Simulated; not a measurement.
**IrPdC4N4: what a guessed cell relaxes into**

Aim: relax a trial structure of IrPdC4N4 and see where it ends.

Method: DFT PBE, scalar-relativistic, plane waves, PAW.

### 1 The system as given

The structure is cubic, space group P-43m (No. 215). The conventional cell has a = 5.907 Å, b = 5.907 Å, c = 5.907 Å, α = 90.00°, β = 90.00°, γ = 90.00°. Pd (site symmetry -43m) has 4 C at 1.94 Å in its first shell of neighbours. Ir (site symmetry -43m) has 4 N at 2.01 Å in its first shell of neighbours. Around C (site symmetry 3m) lie 1 N at 1.17 Å and 1 Pd at 1.94 Å. N (site symmetry 3m) is surrounded by 1 C at 1.17 Å and 1 Ir at 2.01 Å.

Coordinates:

```cif
data_structure
_symmetry_space_group_name_H-M 'P 1'
_symmetry_Int_Tables_number 1
_cell_length_a 5.9069
_cell_length_b 5.9069
_cell_length_c 5.9069
_cell_angle_alpha 90.000
_cell_angle_beta 90.000
_cell_angle_gamma 90.000
_cell_volume 206.10
loop_
_atom_site_label
_atom_site_type_symbol
_atom_site_fract_x
_atom_site_fract_y
_atom_site_fract_z
_atom_site_occupancy
Pd1 Pd 0.00000 0.00000 0.00000 1
Ir1 Ir 0.50000 0.50000 0.50000 1
C1 C 0.18942 0.18942 0.18942 1
C2 C 0.18942 0.81058 0.81058 1
C3 C 0.81058 0.18942 0.81058 1
C4 C 0.81058 0.81058 0.18942 1
N1 N 0.30378 0.30378 0.30378 1
N2 N 0.30378 0.69622 0.69622 1
N3 N 0.69622 0.30378 0.69622 1
N4 N 0.69622 0.69622 0.30378 1
```

A structure generator made this guess: two interpenetrating cyanide-bridged diamond nets (P-43m, No. 215). Lengths come from tabulated atomic sizes and are only a guess.

### 2 The guess as it stands, on a coarse mesh

Contents of input.yaml:

```yaml
crystal:
  lattice:
    - [5.9068706, 0.0, 0.0]
    - [0.0, 5.9068706, 0.0]
    - [0.0, 0.0, 5.9068706]
  atoms:
    - { symbol: Pd, position: [0.0, 0.0, 0.0] }
    - { symbol: Ir, position: [0.5, 0.5, 0.5], spin: 1.0 }
    - { symbol: C, position: [0.1894243, 0.1894243, 0.1894243] }
    - { symbol: C, position: [0.1894243, 0.8105757, 0.8105757] }
    - { symbol: C, position: [0.8105757, 0.1894243, 0.8105757] }
    - { symbol: C, position: [0.8105757, 0.8105757, 0.1894243] }
    - { symbol: "N", position: [0.30378262, 0.30378262, 0.30378262] }
    - { symbol: "N", position: [0.30378262, 0.69621738, 0.69621738] }
    - { symbol: "N", position: [0.69621738, 0.30378262, 0.69621738] }
    - { symbol: "N", position: [0.69621738, 0.69621738, 0.30378262] }
basis:
  ecutwfc: 420
kpoints:
  mp_grid: { grid: [4, 4, 4] }
hamiltonian:
  xc: pbe
scf:
  occupations: { method: gaussian, width: 0.1 }
  lower_state_search: "off"
output:
  forces: true
  stress: true
  eigenvalues: true
  populations: true
magnetization:
  spin_polarized: true
```

Started as:

```
dft run input.yaml --threads 1 --pin off --max-ram 2560MiB --backend cpu --events-out ev --progress --plain --runs-dir out
```

The program printed, shortened:

```text
Warning: RAYON_NUM_THREADS=1 ignored (pool sized by the plan → 1); use --threads N
[...]
Pseudopotentials: kind: paw
Pseudopotential: Pd, paw, valence charge 18, recommended cutoff 420 eV (normal), Pd.paw
Pseudopotential: Ir, paw, valence charge 17, recommended cutoff 420 eV (normal), Ir.paw
Pseudopotential: C, paw, valence charge 4, recommended cutoff 420 eV (normal), C.paw
Pseudopotential: N, paw, valence charge 5, recommended cutoff 420 eV (normal), N.paw
Functional definition: PBE
[...]
Crystal: 10 atoms, lattice volume = 206.097 Å³
Basis set: ecut = 420 eV, 3959 PW (Γ), exchange–correlation on 80×80×80 points (8 copies of the dense FFT grid, shifted against one another)
Bands: 46, of which v1, the nominal top of the filled ones, is band 36 counted from 1 (35 counted from 0)
Symmetry: 24 space group operations
Space group: P-43m (ITA 215), of the structure as read, at distance tolerance 5.9e-5 Å
Magnetic group: BNS 215.70 (UNI 1572), of the structure as read, at distance tolerance 5.9e-5 Å
k-points: 10 of 64 (time reversal used)
[...]
Starting moments: Σ|m| = 1 μB on 1 of 10 sites
[...]
SCF iter   1: F=—  HF=-21451.204710 eV  |F-HF|=—  |Δ(HF+E_count)|=         —  Δρ=9.67e-2 (↑8.92e-2 ↓9.67e-2)  dr2=1.33e2  dr2_m=3.23e-1  M=0.290 μB ∫|m|=0.362 μB  β_m=0.30  ethr=3.10e-3  ⟨swp⟩=5.4  Hψ=3470  notcnv=0  defer=19
[...]
SCF converged after 20 iterations
Magnetization: 1.0385 μB (36.0192 up, 34.9808 down)
Absolute magnetization: 1.8794 μB (∫|ρ↑−ρ↓|, with the PAW one-centre terms)
Spin contamination: 0.3164 ħ² per cell (⟨S²⟩ above its minimum at these occupations)
[...]
Free energy (F): -21438.690956 eV
[...]
E sigma→0 (E₀):  -21438.675754 eV
Entropy (-TS):   -0.030404 eV (-3.040 meV/atom)
Fermi energy:    2.146954 eV
[...]
--- Forces (eV/Å), atoms counted from 1 ---
  atom   1  Pd    -0.00000000    -0.00000000     0.00000000
  atom   2  Ir    -0.00000000    -0.00000000    -0.00000000
  atom   3  C     -0.36500736    -0.36500736    -0.36500736
  atom   4  C     -0.36500736     0.36500736     0.36500736
  atom   5  C      0.36500736    -0.36500736     0.36500736
  atom   6  C      0.36500736     0.36500736    -0.36500736
  atom   7  N      1.54669166     1.54669166     1.54669166
  atom   8  N      1.54669166    -1.54669166    -1.54669166
[...]
--- Stress (GPa, compression-positive) ---
        2.638400      -0.000000       0.000000
       -0.000000       2.638400      -0.000000
        0.000000      -0.000000       2.638400
  P = ⅓ Tr σ = 2.6384 GPa (26.384 kbar)
--- Band table (eV; the first three rows and the last of 20) ---
[...]
--- Löwdin populations: 10 sites ---
  site symbol       q [e]    m [muB]
     0     Pd     16.6175    -0.2337
     1     Ir     15.7923     1.1059
     2      C      4.1976    -0.0128
     3      C      4.1976    -0.0128
     4      C      4.1976    -0.0128
     5      C      4.1976    -0.0128
     6      N      5.2665     0.0407
     7      N      5.2665     0.0407
     8      N      5.2665     0.0407
     9      N      5.2665     0.0407
  spilling = 0.010335 (of n_electrons = 71.000000)
```

It took 15 s on 1 thread of Intel Xeon 6975P-C (Granite Rapids), shared host; peak memory 0.53 GiB.

Site by site:

| atom | moment in the atom's sphere (μB) | Löwdin electrons |
| --- | --- | --- |
| Pd1 | -0.19 | 16.62 |
| Ir2 | 0.73 | 15.79 |
| C3 | 0.01 | 4.20 |
| C4 | 0.01 | 4.20 |
| C5 | 0.01 | 4.20 |
| C6 | 0.01 | 4.20 |
| N7 | 0.01 | 5.27 |
| N8 | 0.01 | 5.27 |
| N9 | 0.01 | 5.27 |
| N10 | 0.01 | 5.27 |

The Löwdin counts miss 0.73 of the 71 electrons, which the atomic orbitals do not span, so they are no charges.

The probe gives pressure 2.6 GPa, largest force 2.68 eV/Å, gap on this mesh none (metal). A guess like this is first relaxed loosely on the coarse mesh.

### 3 Coarse relaxation

Changes to input.yaml since step 2:

```diff
@@ -32 +32,6 @@
   spin_polarized: true
+relax:
+  adjacent_minimum: "off"
+  f_tol: 0.04
+  max_steps: 70
+  cell: { stress_tol: 0.4 }
```

Started as:

```
dft run input.yaml --threads 1 --pin off --max-ram 2560MiB --backend cpu --events-out ev --progress --plain --runs-dir out
```

The program printed:

```text
Warning: RAYON_NUM_THREADS=1 ignored (pool sized by the plan → 1); use --threads N
Engine: dft, x86_64-unknown-linux-gnu
[... 6 set-up lines as earlier in the session ...]
  parameter kappa = 0.804
  parameter beta = 0.06672455060314922
  exchange = pbe_x(kappa = kappa, mu = beta*pi^2/3)
  correlation = pbe_c(beta = beta)
Crystal: 10 atoms, lattice volume = 206.097 Å³
Basis set: ecut = 420 eV, 3959 PW (Γ), exchange–correlation on 80×80×80 points (8 copies of the dense FFT grid, shifted against one another)
Bands: 46, of which v1, the nominal top of the filled ones, is band 36 counted from 1 (35 counted from 0)
[... 2 set-up lines as earlier in the session ...]
Magnetic group: BNS 215.70 (UNI 1572), of the structure as read, at distance tolerance 5.9e-5 Å
k-points: 10 of 64 (time reversal used)
Non-local potential: Pd, projectors of the file, l = 0: 2, l = 1: 2, l = 2: 2, l = 3: 1
Non-local potential: Ir, projectors of the file, l = 0: 3, l = 1: 2, l = 2: 2, l = 3: 1
Non-local potential: C, projectors of the file, l = 0: 2, l = 1: 2, l = 2: 1
Non-local potential: N, projectors of the file, l = 0: 2, l = 1: 2, l = 2: 1
PAW form: soft (Blöchl's): semilocal exchange-correlation on the pseudo side does not see the compensation charge
PAW one-centre angular grid: Pd, 590 points (default); XC on 64 Gauss nodes
PAW one-centre angular grid: Ir, 590 points (default); XC on 64 Gauss nodes
PAW one-centre angular grid: C, 110 points (default); XC on 64 Gauss nodes
PAW one-centre angular grid: N, 110 points (default); XC on 64 Gauss nodes
Initial density: superposition of atomic densities (chi_scale 0.1, normalization cell, long waves kept (reshape's long-wave potential 0.01 eV rms))
Starting moments: Σ|m| = 1 μB on 1 of 10 sites
Initial wavefunctions: pseudopotential atomic-orbital guess
Functional: x = pbe(κ = 0.804, μ = 0.2195149727645171), c = pbe(β = 0.06672455060314922)
SCF iter   1: F=—  HF=-21451.204710 eV  |F-HF|=—  |Δ(HF+E_count)|=         —  Δρ=9.67e-2 (↑8.92e-2 ↓9.67e-2)  dr2=1.33e2  dr2_m=3.23e-1  M=0.290 μB ∫|m|=0.362 μB  β_m=0.30  ethr=3.10e-3  ⟨swp⟩=5.4  Hψ=3470  notcnv=0  defer=19
preconditioner: auto → none  [metal: Δε(μ)=0.020 eV  Ē_g=10.918 eV  σ=0.100 eV  W_gap=0.11  n_scr=32 (ndim 8)  ℏωp=19.2 eV  f_vac=0.258  D(μ)=13.43/eV (n_scr^D=146)  sad-step TF]
SCF iter   2: F=—  HF=-21443.083078 eV  |F-HF|=—  |Δ(HF+E_count)|=    8.12e0  Δρ=5.08e-2 (↑5.08e-2 ↓5.07e-2)  dr2=3.39e1  dr2_m=6.19e-2  M=0.994 μB ∫|m|=0.994 μB  β_m=0.30  ethr=3.10e-3  ⟨swp⟩=4.0  Hψ=2506  notcnv=0  defer=50
SCF iter   3: F=—  HF=-21441.009030 eV  |F-HF|=—  |Δ(HF+E_count)|=    2.07e0  Δρ=4.89e-2 (↑3.54e-2 ↓4.89e-2)  dr2=4.17e1  dr2_m=1.52e-1  M=0.252 μB ∫|m|=0.256 μB  β_m=0.30  ethr=3.10e-3  ⟨swp⟩=3.5  Hψ=2075  notcnv=0  defer=36
SCF iter   4: F=—  HF=-21439.311904 eV  |F-HF|=—  |Δ(HF+E_count)|=    1.70e0  Δρ=2.64e-2 (↑2.25e-2 ↓2.64e-2)  dr2=8.98e0  dr2_m=2.96e-2  M=0.984 μB ∫|m|=0.991 μB  β_m=1.00  ethr=3.10e-3  ⟨swp⟩=3.0  Hψ=1973  notcnv=0  defer=37
SCF iter   5: F=—  HF=-21438.663317 eV  |F-HF|=—  |Δ(HF+E_count)|=   6.49e-1  Δρ=7.66e-3 (↑6.84e-3 ↓7.66e-3)  dr2=1.88e-1  dr2_m=1.84e-2  M=1.075 μB ∫|m|=1.273 μB  β_m=1.00  ethr=3.10e-3  ⟨swp⟩=2.1  Hψ=1275  notcnv=0  defer=35
SCF iter   6: F=—  HF=-21438.669623 eV  |F-HF|=—  |Δ(HF+E_count)|=   6.31e-3  Δρ=3.69e-3 (↑3.36e-3 ↓3.69e-3)  dr2=2.91e-2  dr2_m=7.24e-3  M=1.072 μB ∫|m|=1.456 μB  β_m=1.00  ethr=2.64e-4  ⟨swp⟩=2.2  Hψ=1433  notcnv=0  defer=35
SCF iter   7: F=—  HF=-21438.677389 eV  |F-HF|=—  |Δ(HF+E_count)|=   7.77e-3  Δρ=2.09e-3 (↑6.83e-4 ↓2.09e-3)  dr2=9.14e-3  dr2_m=3.04e-3  M=1.061 μB ∫|m|=1.577 μB  β_m=1.00  ethr=4.10e-5  ⟨swp⟩=2.5  Hψ=1430  notcnv=0  defer=35
SCF iter   8: F=—  HF=-21438.682034 eV  |F-HF|=—  |Δ(HF+E_count)|=   4.65e-3  Δρ=1.36e-3 (↑1.36e-3 ↓5.88e-4)  dr2=3.57e-3  dr2_m=1.66e-3  M=1.063 μB ∫|m|=1.674 μB  β_m=0.30  ethr=1.29e-5  ⟨swp⟩=2.0  Hψ=1457  notcnv=0  defer=35
Mixer restart at iter 8: flushing history
spin-set hold released at iteration 8 (site moments contracting): the magnetisation degrees of freedom join the quasi-Newton model from the next iteration; the mixer history was flushed
SCF iter   9: F=—  HF=-21438.688007 eV  |F-HF|=—  |Δ(HF+E_count)|=   5.97e-3  Δρ=2.12e-3 (↑8.89e-4 ↓2.12e-3)  dr2=5.22e-2  dr2_m=8.08e-4  M=1.048 μB ∫|m|=1.665 μB  β_m=0.14  ethr=5.02e-6  ⟨swp⟩=2.0  Hψ=1361  notcnv=0  defer=35  recentre
SCF iter  10: F=—  HF=-21438.684627 eV  |F-HF|=—  |Δ(HF+E_count)|=   3.38e-3  Δρ=1.69e-3 (↑1.69e-3 ↓3.71e-4)  dr2=1.17e-2  dr2_m=1.83e-3  M=1.063 μB ∫|m|=1.696 μB  β_m=0.03  ethr=5.02e-6  ⟨swp⟩=2.0  Hψ=1367  notcnv=0  defer=35
SCF iter  11: F=—  HF=-21438.685410 eV  |F-HF|=—  |Δ(HF+E_count)|=   7.83e-4  Δρ=8.94e-4 (↑8.94e-4 ↓8.66e-4)  dr2=5.49e-5  dr2_m=1.43e-3  M=1.057 μB ∫|m|=1.698 μB  β_m=0.03  ethr=5.02e-6  ⟨swp⟩=1.6  Hψ=981  notcnv=0  defer=35
SCF iter  12: F=—  HF=-21438.687906 eV  |F-HF|=—  |Δ(HF+E_count)|=   2.50e-3  Δρ=8.44e-4 (↑8.44e-4 ↓7.69e-4)  dr2=6.99e-5  dr2_m=1.21e-3  M=1.054 μB ∫|m|=1.732 μB  β_m=0.08  ethr=7.73e-8  ⟨swp⟩=2.0  Hψ=1639  notcnv=0  defer=35
SCF iter  13: F=—  HF=-21438.690282 eV  |F-HF|=—  |Δ(HF+E_count)|=   2.38e-3  Δρ=6.67e-4 (↑6.67e-4 ↓5.48e-4)  dr2=1.38e-4  dr2_m=6.69e-4  M=1.046 μB ∫|m|=1.804 μB  β_m=0.30  ethr=7.73e-8  ⟨swp⟩=3.0  Hψ=1940  notcnv=0  defer=35
SCF iter  14: F=—  HF=-21438.690839 eV  |F-HF|=—  |Δ(HF+E_count)|=   5.57e-4  Δρ=2.48e-4 (↑1.59e-4 ↓2.48e-4)  dr2=5.41e-5  dr2_m=7.52e-5  M=1.041 μB ∫|m|=1.850 μB  β_m=0.42  ethr=7.73e-8  ⟨swp⟩=2.5  Hψ=1711  notcnv=0  defer=35
SCF iter  15: F=—  HF=-21438.690954 eV  |F-HF|=—  |Δ(HF+E_count)|=   1.15e-4  Δρ=6.36e-5 (↑4.92e-5 ↓6.36e-5)  dr2=2.18e-5  dr2_m=2.78e-6  M=1.039 μB ∫|m|=1.870 μB  β_m=0.36  ethr=7.62e-8  ⟨swp⟩=2.0  Hψ=1576  notcnv=0  defer=35
SCF iter  16: F=—  HF=-21438.690954 eV  |F-HF|=—  |Δ(HF+E_count)|=   5.33e-7  Δρ=3.01e-5 (↑3.01e-5 ↓2.84e-5)  dr2=1.27e-6  dr2_m=1.28e-6  M=1.039 μB ∫|m|=1.872 μB  β_m=0.46  ethr=3.07e-8  ⟨swp⟩=2.0  Hψ=1314  notcnv=0  defer=35
SCF iter  17: F=—  HF=-21438.690956 eV  |F-HF|=—  |Δ(HF+E_count)|=   1.99e-6  Δρ=1.48e-5 (↑1.38e-5 ↓1.48e-5)  dr2=1.65e-7  dr2_m=3.56e-7  M=1.039 μB ∫|m|=1.874 μB  β_m=0.73  ethr=1.79e-9  ⟨swp⟩=2.1  Hψ=1573  notcnv=0  defer=35
iter 18 did not close the SCF: its close was put off for a magnetic moment that had not settled (scf_convergence_deferred on its scf_iter line)
SCF iter  18: F=-21438.690956 eV  HF=-21438.690956 eV  |F-HF|=3.49e-10  |Δ(HF+E_count)|=   6.04e-7  Δρ=4.33e-6 (↑4.33e-6 ↓3.92e-6)  dr2=2.52e-8  dr2_m=2.63e-8  M=1.039 μB ∫|m|=1.876 μB  β_m=0.76  ethr=1.41e-10  ⟨swp⟩=11.7  Hψ=4081  notcnv=0
iter 19 did not close the SCF: its close was put off for a magnetic moment that had not settled (scf_convergence_deferred on its scf_iter line)
SCF iter  19: F=-21438.690956 eV  HF=-21438.690956 eV  |F-HF|=5.02e-10  |Δ(HF+E_count)|=   3.18e-8  Δρ=1.35e-6 (↑9.08e-7 ↓1.35e-6)  dr2=2.07e-9  dr2_m=2.05e-9  M=1.038 μB ∫|m|=1.876 μB  β_m=0.80  ethr=3.56e-11  ⟨swp⟩=2.0  Hψ=3215  notcnv=0
SCF iter  20: F=-21438.690956 eV  HF=-21438.690956 eV  |F-HF|=7.69e-9  |Δ(HF+E_count)|=   1.70e-9  Δρ=8.18e-7 (↑5.65e-7 ↓8.18e-7)  dr2=8.32e-9  dr2_m=3.21e-10  M=1.038 μB ∫|m|=1.876 μB  ethr=2.91e-12  ⟨swp⟩=1.0  Hψ=2516  notcnv=0
SCF 1 converged in 20 iterations: F = -21438.690956 eV  dr2 = 8.32e-9
relax step   1: F+E_penalty+E_count = -21438.69095621 eV  Δ(F+E_penalty+E_count) = +0.000e0 eV  max|allowed force component| = 1.547e0 eV/Å  Δτ_max = 0.0000 Å  P = +2.638 GPa  Ω = 206.097 Å³  (20 SCF iters, dr2 threshold 1.00e-7 eV, accepted)
[... 22 lines left out ...]
relax step   2: F+E_penalty+E_count = -21439.00112734 eV  Δ(F+E_penalty+E_count) = -3.102e-1 eV  max|allowed force component| = 3.956e-1 eV/Å  Δτ_max = 0.0509 Å  P = +0.524 GPa  Ω = 207.787 Å³  energy of the carried Pulay correction = -3.069e-3 eV  (14 SCF iters, dr2 threshold 1.00e-6 eV, accepted)
[... 18 lines left out ...]
relax step   3: F+E_penalty+E_count = -21439.03740770 eV  Δ(F+E_penalty+E_count) = -3.628e-2 eV  max|allowed force component| = 1.482e-2 eV/Å  Δτ_max = 0.0265 Å  P = +0.410 GPa  Ω = 207.842 Å³  energy of the carried Pulay correction = -3.169e-3 eV  (12 SCF iters, dr2 threshold 1.00e-6 eV, accepted)
[... 16 lines left out ...]
relax step   4: F+E_penalty+E_count = -21439.03699260 eV  Δ(F+E_penalty+E_count) = +4.151e-4 eV  max|allowed force component| = 2.648e-2 eV/Å  Δτ_max = 0.0018 Å  P = +0.004 GPa  Ω = 208.967 Å³  energy of the carried Pulay correction = -5.199e-3 eV  (10 SCF iters, dr2 threshold 4.21e-7 eV, accepted)
[... 10 lines left out ...]
relax step   5: F+E_penalty+E_count = -21439.04229977 eV  Δ(F+E_penalty+E_count) = -5.307e-3 eV  max|allowed force component| = 2.661e-2 eV/Å  Δτ_max = 0.0000 Å  P = +0.039 GPa  Ω = 208.967 Å³  stress off target by 3.93e-2 GPa  SCF on the basis re-selected at this cell (its energy is not comparable with the rows above)  (6 SCF iters)
basis re-selected at this cell: Δ(F+E_penalty+E_count) = -5.307e-3 eV, ΔP = +0.035 GPa vs the last step (what re-selecting the basis moved, of the pressure what is left beyond the Pulay correction that the steps carried, after the strain that the cell walked since its last selection, with what the two solves' SCF thresholds leave and, on support functions, any second-order correction that the steps lacked; it is no measure of the basis error at this ecutwfc). This SCF's stress stands 3.93e-2 GPa from its target on what of the cell is left free (relax.cell.stress_tol is 4.00e-1 GPa) and its largest allowed force component is 2.66e-2 eV/Å (relax.f_tol is 4.00e-2 eV/Å): within both
SCF converged after 6 iterations
Magnetization: 1.0049 μB (36.0025 up, 34.9975 down)
Absolute magnetization: 1.5109 μB (∫|ρ↑−ρ↓|, with the PAW one-centre terms)
Spin contamination: 0.1496 ħ² per cell (⟨S²⟩ above its minimum at these occupations)
Per-site moments (μB) at R_I (Å): [(-0.13546940951820755, 0.8282114720392124), (0.5444111237327875, 0.8005707126556081), (0.013584095290720962, 0.4911103808660691), (0.013584095290720988, 0.4911103808660696), (0.013584095290721007, 0.4911103808660696), (0.013584095290720988, 0.4911103808660696), (0.007992943922214446, 0.4911103808660691), (0.007992943922214541, 0.4911103808660696), (0.007992943922214555, 0.4911103808660696), (0.007992943922214509, 0.4911103808660696)]
Free energy (F): -21439.042300 eV
Harris-Foulkes:  -21439.042300 eV  (|F-HF|=1.23e-7)
Internal energy: -21439.015141 eV  (E = F + TS)
E sigma→0 (E₀):  -21439.028720 eV
Entropy (-TS):   -0.027159 eV (-2.716 meV/atom)
Fermi energy:    2.139100 eV
--- Per-component energies (eV) ---
  E_band       = -1166.876381
  E_kinetic    = 1978.004878
  E_local      = -9185.714663  (includes V_loc(G=0)·N_el)
  E_nonlocal   = 588.648992
  E_hartree    = 3570.325713
  E_xc         = -850.265858
  E_vxc        = -1028.856332  (∫ρ·V_xc dr)
  E_paw        = -13876.818768  (= ΣΔE_a)
  E_vpaw       = -659.613876  (= ΣTr[D̂ρ^β])
  E_aug_tail   = 0.000671  (compensation charges beyond the density's cutoff)
  E_ewald      = -3663.196106
  E_smearing   = -0.027159  (= −TS)
  E_closure    = -0.000000  (closes the sum)
  Σ components = -21439.042300   (vs F -21439.042300, Δ=0.00e0)
--- Forces (eV/Å), atoms counted from 1 ---
  atom   1  Pd     0.00000000    -0.00000000     0.00000000
  atom   2  Ir    -0.00000000     0.00000000    -0.00000000
  atom   3  C      0.02660996     0.02660996     0.02660996
  atom   4  C      0.02660996    -0.02660996    -0.02660996
  atom   5  C     -0.02660996     0.02660996    -0.02660996
  atom   6  C     -0.02660996    -0.02660996     0.02660996
  atom   7  N     -0.01853011    -0.01853011    -0.01853011
  atom   8  N     -0.01853011     0.01853011     0.01853011
  atom   9  N      0.01853011    -0.01853011     0.01853011
  atom  10  N      0.01853011     0.01853011    -0.01853011
  max |Σ_I F_I| component: 9.37e-17 eV/Å
--- Stress (GPa, compression-positive) ---
        0.039321      -0.000000       0.000000
       -0.000000       0.039321      -0.000000
        0.000000      -0.000000       0.039321
  P = ⅓ Tr σ = 0.0393 GPa (0.393 kbar)
--- Band table (eV; the first three rows and the last of 20) ---
  k-point 0 ↑: bands = ["-91.2891", "-82.7430", "-48.4370", "-48.4370", "-48.4370", "-48.2426", "-48.2426", "-48.2426", "-15.9841", "-15.8204", "-15.8204", "-15.8204", "-7.4445", "-6.8464", "-6.8464", "-6.8464", "-3.9930", "-3.6719", "-3.6719", "-3.6719", "-3.4571", "-3.4571", "-2.3161", "-2.3161", "-2.3161", "-1.7671", "-1.7671", "-1.7671", "-1.1112", "-1.1112", "0.9648", "0.9648", "1.3686", "1.3686", "1.3686", "1.9794", "1.9794", "1.9794", "6.7815", "6.7815", "6.7815", "6.8567", "6.8567", "6.8567", "6.9241", "7.2534"]
[... 3 lines left out ...]
--- Relaxed structure (4 steps of the walk, 4 accepted, 1 SCFs on fresh bases) ---
  F+E_penalty+E_count = -21439.04229977 eV   max|allowed force component| = 2.661e-2 eV/Å   (the final SCF, on the basis selected at the relaxed cell)
  cell:  # Å, volume = 208.9670 Å³
    - [5.934160210325655, 0.0, 1.829633447167874e-33]
    - [0.0, 5.934160210325655, -2.2148194360453212e-33]
    - [1.9580287767936897e-33, -2.7284007545485833e-33, 5.934160210325655]
  atoms:
    - { symbol: Pd, position: [-2.055752555648965e-19, -2.0190426885837902e-19, 5.873578730425574e-20] }
    - { symbol: Ir, position: [0.49999999999999994, 0.49999999999999994, 0.49999999999999994] }
    - { symbol: C, position: [0.19534279366182902, 0.19534279366182902, 0.19534279366182902] }
    - { symbol: C, position: [0.19534279366182902, 0.8046572063381711, 0.8046572063381711] }
    - { symbol: C, position: [0.8046572063381711, 0.19534279366182902, 0.8046572063381711] }
    - { symbol: C, position: [0.8046572063381711, 0.8046572063381711, 0.19534279366182902] }
    - { symbol: N, position: [0.3111765837426318, 0.3111765837426318, 0.3111765837426318] }
    - { symbol: N, position: [0.3111765837426318, 0.6888234162573681, 0.6888234162573681] }
    - { symbol: N, position: [0.6888234162573681, 0.3111765837426318, 0.6888234162573681] }
    - { symbol: N, position: [0.6888234162573681, 0.6888234162573681, 0.3111765837426318] }
--- Löwdin populations: 10 sites ---
  site symbol       q [e]    m [muB]
     0     Pd     16.6859    -0.1646
     1     Ir     15.7318     0.8559
     2      C      4.1950     0.0204
     3      C      4.1950     0.0204
     4      C      4.1950     0.0204
     5      C      4.1950     0.0204
     6      N      5.2732     0.0430
     7      N      5.2732     0.0430
     8      N      5.2732     0.0430
     9      N      5.2732     0.0430
  spilling = 0.009991 (of n_electrons = 71.000000)
```

Wall time 55 s (1 thread of Intel Xeon 6975P-C (Granite Rapids), shared host); peak memory 0.56 GiB.

Step by step:

| step | energy from step 1 (eV/cell) | largest force component (eV/Å) | pressure (GPa) | volume (Å³) |
| --- | --- | --- | --- | --- |
| 1 | 0.0000 | 1.5467 | 2.64 | 206.10 |
| 2 | -0.3102 | 0.3956 | 0.52 | 207.79 |
| 3 | -0.3465 | 0.0148 | 0.41 | 207.84 |
| 4 | -0.3460 | 0.0265 | 0.00 | 208.97 |
| 5 | -0.3513 | 0.0266 | 0.04 | 208.97 |

Step 1 is the start. Step 5 repeats the geometry before it on a plane-wave basis chosen anew for that cell, so its energy need not be comparable with the rows above.

|  | before | after | change |
| --- | --- | --- | --- |
| a (Å) | 5.907 | 5.934 | +0.5 % |
| b (Å) | 5.907 | 5.934 | +0.5 % |
| c (Å) | 5.907 | 5.934 | +0.5 % |
| volume (Å³/atom) | 20.61 | 20.90 | +1.4 % |
| shortest distance (Å) | 1.170 | 1.191 | +1.8 % |
| space group (0.01 Å) | P-43m | P-43m | same |

Forces and stress were held to the start's 24 operations: a distortion of lower symmetry was not tested.

Per atom:

| atom | moment in the atom's sphere (μB) | Löwdin electrons |
| --- | --- | --- |
| Pd1 | -0.14 | 16.69 |
| Ir2 | 0.54 | 15.73 |
| C3 | 0.01 | 4.20 |
| C4 | 0.01 | 4.20 |
| C5 | 0.01 | 4.20 |
| C6 | 0.01 | 4.20 |
| N7 | 0.01 | 5.27 |
| N8 | 0.01 | 5.27 |
| N9 | 0.01 | 5.27 |
| N10 | 0.01 | 5.27 |

The Löwdin counts miss 0.71 of the 71 electrons, which the atomic orbitals do not span, so they are no charges.

[end of part 1 of 2]
